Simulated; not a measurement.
# MP2/def2-TZVPP run of O3 (ozone)

Aim: the electronic atomisation energy of O3 (ozone) at MP2/def2-TZVPP, from 2 runs. 

The calculation is run with an electronic-structure code.

20 further runs of the same task are left out: 2 that didn't finish, 18 set aside as unsound or not needed.

### 1 Starting point

O3: 3 atoms, total charge 0, spin state singlet. As SMILES, `O=[O+][O-]`. Geometry: relaxed at PBE0-D4/def2-TZVP.

Bond lengths: O1–O2 1.238 Å, O2–O3 1.238 Å. Angles: O1–O2–O3 118.4°.

### 2 The energy at MP2/def2-TZVPP

Input file job.yaml:

```yaml
crystal:
  periodic: [false, false, false]
  atoms:
    - {symbol: O, position_ang: [0.848700, -0.535900, 0.409500]}
    - {symbol: O, position_ang: [-0.228900, -0.317600, -0.159400]}
    - {symbol: O, position_ang: [-0.619800, 0.853500, -0.250100]}
basis:
  gaussian: {orbitals: def2-TZVPP}
correlation: {method: mp2, frozen_orbitals: {O: 1}}
accuracy: high
```

Run with:

```bash
$ dft run job.yaml --threads 1 --pin off --max-ram 3480MiB --events-out events.jsonl --progress --plain --runs-dir runs
```

Standard output:

```text
Warning: RAYON_NUM_THREADS=1 ignored (pool sized by the plan → 1); use --threads N
Functional definition: HF
  name "HF"
  exchange = exact_x
  correlation = 0
1513 factors; integrals over basis functions are off by at most 3.9e-9 eV
mean field evaluation 1: about -6101.3382 eV, gradient 4.9e1 eV
mean field evaluation 2: about -6101.3457 eV, gradient 4.9e1 eV
mean field evaluation 4: about -6105.1706 eV, gradient 3.4e0 eV
mean field evaluation 8: about -6105.2227 eV, gradient 1.8e-1 eV
mean field -6105.22303597 eV, -224.3628083032 hartree, gradient 2.1e-8 eV, S^2 0.000000; 0 other end points of the search recorded, 0 dependent functions left out; unrestricted orbitals would lower it
mean field evaluation 16: about -6105.1315 eV, gradient 1.1e1 eV
unrestricted determinant -6107.18963204 eV, -224.4350793757 hartree, S^2 0.8993
3 core orbitals not correlated: weight in the atoms' cores, before any rotation towards them, 1.000 or more for the frozen orbitals, at most 0.000 for the correlated occupied ones
reference -6105.22303597 eV, -224.3628083032 hartree; 9, 9 occupied and 81, 81 virtual orbitals, 1513 factors
second order -20.70276741 eV of doubles, -0.00000000 eV of singles
Total energy: -6125.92580338 eV, -225.1236209725 hartree
```

It took 3 s on 1 thread of Arm Neoverse V1, shared host; peak memory 0.2 GiB.

### 3 The O atom

Input file run.yaml:

```yaml
crystal:
  periodic: [false, false, false]
  atoms:
    - {symbol: O, position_ang: [0.000000, 0.000000, 0.000000]}
basis:
  gaussian: {orbitals: def2-TZVPP}
total_charge: 0
magnetization: {spin_polarized: true, initial_magnetization: 2}
correlation: {method: mp2, frozen_orbitals: {O: 1}}
accuracy: high
```

Run the same way, it converges to -74.95729 Eh (log not shown).

### 4 Results

Level: MP2/def2-TZVPP, 3 core orbitals frozen.

```
                                             quantity          value
                               molecule: total energy  -225.12362 Eh
molecule: correlation energy (3 core orbitals frozen)     -760.8 mEh
                                 O atom: total energy   -74.95729 Eh
   O atom: correlation energy (1 core orbital frozen)     -141.7 mEh
            O atom: ⟨S²⟩ of the reference determinant          2.008
                        electronic atomisation energy       6.850 eV
```

Taking the molecule apart into free atoms costs 6.85 eV (158 kcal/mol), before zero-point energy and without spin-orbit coupling. The restricted solution (molecule) is unstable to spin breaking: an unrestricted one lies lower.
